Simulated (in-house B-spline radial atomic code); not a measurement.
# Lv⁺: excited configurations, part 2 of 2

Aim: the energies of several excited configurations of Lv⁺ above a reference configuration, each from its own self-consistent run.

Calculated with an in-house B-spline radial atomic code; Dirac-Coulomb Hartree-Fock. Aim: the energies of several excited configurations of Lv⁺ above a reference configuration, each from its own self-consistent run.

## 5. [Rn] 5f14 6d9 7s2 7p3 10d1

Input settings:

```ini
Z = 116
electrons = 115.0
configuration = [Rn] 5f14 6d9 7s2 7p3 10d1
hamiltonian = dirac
method = hf
spin_polarised = False
nucleus = fermi
rms_radius = 6.122588435307758
mass_number = 293
atomic_mass = 293.204583
speed_of_light = 137.035999084
```

Results of the run:

```text
{
  "status": "converged",
  "scf [iteration, energy, orbital gradient]": [
    [1, -52192.949564, 4.78],
    [2, -52204.0164021, 0.395],
    [3, -52204.5966283, 0.149],
    [4, -52204.6585919, 0.0611],
    [5, -52204.6670387, 0.0117],
    [6, -52204.6677719, 0.00121],
    [7, -52204.6677817, 0.000131],
    [8, -52204.6677819, 2.52e-05],
    [9, -52204.667782, 4.04e-06],
    [10, -52204.667782, 4.92e-07]
  ],
  "energy [hartree]": {"total": -52204.667782, "kinetic": 77752.9668508, "nuclear": -147483.802555, "coulomb": 18248.4597548, "exact_exchange": -722.291832205},
  "breit [hartree]": {"gaunt": 102.3085, "retardation": -10.19744, "frequency_dependence": -2.97187},
  "qed [hartree]": {"uehling": -40.72868, "wichmann_kroll": 2.615463},
  "recoil [hartree]": 0.04421044,
  "orbitals [hartree, bohr; first row names the columns]": [
    ["name", "occ", "eps", "<r>"],
    ["1s1/2", 2.0, -7796.1316, 0.0091518],
    ["2s1/2", 2.0, -1622.6406, 0.037476],
    ["2p1/2", 2.0, -1584.214, 0.028698],
    ["2p3/2", 4.0, -1094.548, 0.042825],
    ["3s1/2", 2.0, -443.57255, 0.10001],
    ["3p1/2", 2.0, -424.17732, 0.092045],
    ["3p3/2", 4.0, -304.2674, 0.11715],
    ["3d3/2", 4.0, -273.45454, 0.099762],
    ["3d5/2", 6.0, -254.06919, 0.10643],
    ["4s1/2", 2.0, -132.01908, 0.21485],
    ["4p1/2", 2.0, -122.27677, 0.20995],
    ["4p3/2", 4.0, -87.414589, 0.25451],
    ["4d3/2", 4.0, -72.150093, 0.24567],
    ["4d5/2", 6.0, -66.731179, 0.2573],
    ["5s1/2", 2.0, -37.174499, 0.42482],
    ["5p1/2", 2.0, -32.640964, 0.43019],
    ["5p3/2", 4.0, -22.479841, 0.5147],
    ["4f5/2", 6.0, -46.785791, 0.23631],
    ["4f7/2", 8.0, -45.192085, 0.24168],
    ["5d3/2", 4.0, -15.767042, 0.54073],
    ["5d5/2", 6.0, -14.337065, 0.56511],
    ["6s1/2", 2.0, -8.5809579, 0.8503],
    ["6p1/2", 2.0, -6.7750779, 0.89663],
    ["6p3/2", 4.0, -4.33841, 1.1073],
    ["5f5/2", 6.0, -6.1721901, 0.6342],
    ["5f7/2", 8.0, -5.8490818, 0.64858],
    ["6d3/2", 3.6, -2.0718156, 1.3287],
    ["6d5/2", 5.4, -1.8539967, 1.4081],
    ["7s1/2", 2.0, -1.6335711, 1.9047],
    ["7p1/2", 1.0, -1.1513399, 2.1541],
    ["7p3/2", 2.0, -0.78396594, 2.7656],
    ["10d3/2", 0.4, -0.055306493, 25.767],
    ["10d5/2", 0.6, -0.054631677, 26.127]
  ],
  "sum_r [bohr^k]": {"-1": 1272.712, "1": 86.06176, "2": 830.4321},
  "energy_minus_base [hartree]": 1.38290393
}
```

Run time: 5.9 s. Hardware: 1 thread, shared host.

## 6. Configuration [Rn] 5f13 6d10 7s2 7p3 8s1

The settings differ from step 5 so:

```diff
@@ -2,3 +2,3 @@
 electrons = 115.0
-configuration = [Rn] 5f14 6d9 7s2 7p3 10d1
+configuration = [Rn] 5f13 6d10 7s2 7p3 8s1
 hamiltonian = dirac
```

Results of the run:

```text
{
  "status": "converged",
  "scf [iteration, energy, orbital gradient]": [
    [1, -52189.2672193, 4.78],
    [2, -52200.4996109, 0.373],
    [3, -52201.0735, 0.148],
    [4, -52201.1431587, 0.0614],
    [5, -52201.1521753, 0.0128],
    [6, -52201.1530556, 0.00131],
    [7, -52201.1530702, 6.28e-05],
    [8, -52201.1530703, 2.71e-05],
    [9, -52201.1530704, 4.34e-06],
    [10, -52201.1530704, 3.41e-07]
  ],
  "energy [hartree]": {"total": -52201.1530703, "kinetic": 77752.0605787, "nuclear": -147462.574209, "coulomb": 18230.5969092, "exact_exchange": -721.236349344},
  "breit [hartree]": {"gaunt": 102.322, "retardation": -10.19959, "frequency_dependence": -2.972484},
  "qed [hartree]": {"uehling": -40.73044, "wichmann_kroll": 2.615572},
  "recoil [hartree]": 0.04421514,
  "orbitals [hartree, bohr; first row names the columns]": [
    ["name", "occ", "eps", "<r>"],
    ["1s1/2", 2.0, -7796.3282, 0.0091518],
    ["2s1/2", 2.0, -1622.8643, 0.037476],
    ["2p1/2", 2.0, -1584.4298, 0.028699],
    ["2p3/2", 4.0, -1094.7774, 0.042825],
    ["3s1/2", 2.0, -443.83472, 0.10001],
    ["3p1/2", 2.0, -424.43565, 0.092046],
    ["3p3/2", 4.0, -304.52896, 0.11715],
    ["3d3/2", 4.0, -273.71229, 0.099762],
    ["3d5/2", 6.0, -254.32897, 0.10643],
    ["4s1/2", 2.0, -132.26981, 0.21483],
    ["4p1/2", 2.0, -122.52753, 0.20993],
    ["4p3/2", 4.0, -87.655991, 0.25447],
    ["4d3/2", 4.0, -72.39329, 0.24561],
    ["4d5/2", 6.0, -66.972351, 0.25723],
    ["5s1/2", 2.0, -37.378237, 0.42437],
    ["5p1/2", 2.0, -32.838233, 0.42963],
    ["5p3/2", 4.0, -22.637983, 0.51352],
    ["4f5/2", 6.0, -47.026517, 0.23648],
    ["4f7/2", 8.0, -45.432137, 0.24186],
    ["5d3/2", 4.0, -15.898634, 0.53846],
    ["5d5/2", 6.0, -14.458059, 0.56243],
    ["6s1/2", 2.0, -8.6109256, 0.84525],
    ["6p1/2", 2.0, -6.7951045, 0.89061],
    ["6p3/2", 4.0, -4.3077573, 1.0967],
    ["5f5/2", 5.5714, -6.2906462, 0.62867],
    ["5f7/2", 7.4286, -5.9624101, 0.64249],
    ["6d3/2", 4.0, -1.9787346, 1.3081],
    ["6d5/2", 6.0, -1.7480579, 1.3863],
    ["7s1/2", 2.0, -1.499115, 1.8823],
    ["7p1/2", 1.0, -1.0047921, 2.1401],
    ["7p3/2", 2.0, -0.63534493, 2.8082],
    ["8s1/2", 1.0, -0.32860288, 4.845]
  ],
  "sum_r [bohr^k]": {"-1": 1272.53, "1": 65.30037, "2": 100.3504},
  "energy_minus_base [hartree]": 4.89761554
}
```

It took 3.1 s on 1 thread, shared host.

## 7. [Xe] 4f14 5d10 5f14 6s2 6p5 6d10 7s2 7p3 10d1

The settings differ from step 6 so:

```diff
@@ -2,3 +2,3 @@
 electrons = 115.0
-configuration = [Rn] 5f13 6d10 7s2 7p3 8s1
+configuration = [Xe] 4f14 5d10 5f14 6s2 6p5 6d10 7s2 7p3 10d1
 hamiltonian = dirac
```

Results of the run:

```text
{
  "status": "converged",
  "scf [iteration, energy, orbital gradient]": [
    [1, -52189.6789241, 4.79],
    [2, -52200.8881508, 0.388],
    [3, -52201.4513814, 0.148],
    [4, -52201.5166707, 0.0616],
    [5, -52201.5254601, 0.0118],
    [6, -52201.526254, 0.00118],
    [7, -52201.5262646, 9.27e-05],
    [8, -52201.5262647, 2.18e-05],
    [9, -52201.5262647, 4.61e-06],
    [10, -52201.5262647, 4.99e-07]
  ],
  "energy [hartree]": {"total": -52201.5262647, "kinetic": 77746.2836936, "nuclear": -147461.538483, "coulomb": 18235.4134224, "exact_exchange": -721.684898148},
  "breit [hartree]": {"gaunt": 102.291, "retardation": -10.19534, "frequency_dependence": -2.970813},
  "qed [hartree]": {"uehling": -40.72727, "wichmann_kroll": 2.615342},
  "recoil [hartree]": 0.04422788,
  "orbitals [hartree, bohr; first row names the columns]": [
    ["name", "occ", "eps", "<r>"],
    ["1s1/2", 2.0, -7796.3066, 0.0091518],
    ["2s1/2", 2.0, -1622.7839, 0.037476],
    ["2p1/2", 2.0, -1584.3611, 0.028698],
    ["2p3/2", 4.0, -1094.6875, 0.042824],
    ["3s1/2", 2.0, -443.70343, 0.10001],
    ["3p1/2", 2.0, -424.30713, 0.092046],
    ["3p3/2", 4.0, -304.39726, 0.11715],
    ["3d3/2", 4.0, -273.58661, 0.099761],
    ["3d5/2", 6.0, -254.20103, 0.10643],
    ["4s1/2", 2.0, -132.14712, 0.21485],
    ["4p1/2", 2.0, -122.40369, 0.20995],
    ["4p3/2", 4.0, -87.541149, 0.25452],
    ["4d3/2", 4.0, -72.280455, 0.24565],
    ["4d5/2", 6.0, -66.8616, 0.25728],
    ["5s1/2", 2.0, -37.295781, 0.42482],
    ["5p1/2", 2.0, -32.761139, 0.43046],
    ["5p3/2", 4.0, -22.597522, 0.51514],
    ["4f5/2", 6.0, -46.915793, 0.2363],
    ["4f7/2", 8.0, -45.322252, 0.24168],
    ["5d3/2", 4.0, -15.886832, 0.53971],
    ["5d5/2", 6.0, -14.458356, 0.56405],
    ["5f5/2", 6.0, -6.2843348, 0.63291],
    ["5f7/2", 8.0, -5.9625528, 0.64714],
    ["6s1/2", 2.0, -8.615286, 0.84804],
    ["6p1/2", 1.6667, -6.8570153, 0.89381],
    ["6p3/2", 3.3333, -4.4222091, 1.1008],
    ["6d3/2", 4.0, -2.1018102, 1.3221],
    ["6d5/2", 6.0, -1.8729091, 1.4013],
    ["7s1/2", 2.0, -1.6514337, 1.8933],
    ["7p1/2", 1.0, -1.1652341, 2.1387],
    ["7p3/2", 2.0, -0.78813697, 2.7539],
    ["10d3/2", 0.4, -0.055394376, 25.723],
    ["10d5/2", 0.6, -0.054720394, 26.081]
  ],
  "sum_r [bohr^k]": {"-1": 1272.52, "1": 86.16827, "2": 828.1003},
  "energy_minus_base [hartree]": 4.52442116
}
```

Wall time 5.9 s (1 thread, shared host).

## 8. The excitation energies

This closing draws on all 2 parts.

| net move | configuration | energy above the reference (eV) | largest <r> (bohr) |
| --- | --- | --- | --- |
| 7s → 9s | [Rn] 5f14 6d10 7s1 7p3 9s1 | 29.398 | 9.68 |
| 6d → 10d | [Rn] 5f14 6d9 7s2 7p3 10d1 | 37.631 | 26.1 |
| 6p → 10d | [Xe] 4f14 5d10 5f14 6s2 6p5 6d10 7s2 7p3 10d1 | 123.12 | 26.1 |
| 5f → 8s | [Rn] 5f13 6d10 7s2 7p3 8s1 | 133.27 | 4.85 |
| 5f → 10g | [Rn] 5f13 6d10 7s2 7p3 10g1 | 141.61 | 69.9 |
| 5d → 11p | [Xe] 4f14 5d9 5f14 6s2 6p6 6d10 7s2 7p3 11p1 | 382.08 | 28.4 |

Quantum defects of the promoted electron, δ = n − ζ/√(−2ε) with ζ = 2 and ε its orbital energy in hartree:

| promotion | δ |
| --- | --- |
| 7s → 9s | 5.506 |
| 6d → 10d | 3.964 |
| 6p → 10d | 3.969 |
| 5f → 8s | 5.533 |
| 5f → 10g | 0.005 |
| 5d → 11p | 4.902 |

**Reading.** At the bottom stands 7s → 9s (29.398 eV), at the top 5d → 11p (382.08 eV). 6 of them lie more than 2 % above the ionisation threshold that Koopmans' theorem gives (13.745 eV), where such states can decay by emitting an electron. Of those tabulated, the defect is largest for 8s (5.53) and least for 10g (0.00): low angular momentum penetrates the core, high angular momentum stays outside it. Two partly filled shells share a symmetry and can mix in the average, which may lower the energy, for: 7s → 9s; 6d → 10d; 6p → 10d; 5d → 11p. These are averages over configurations, without correlation, not spectroscopic levels.
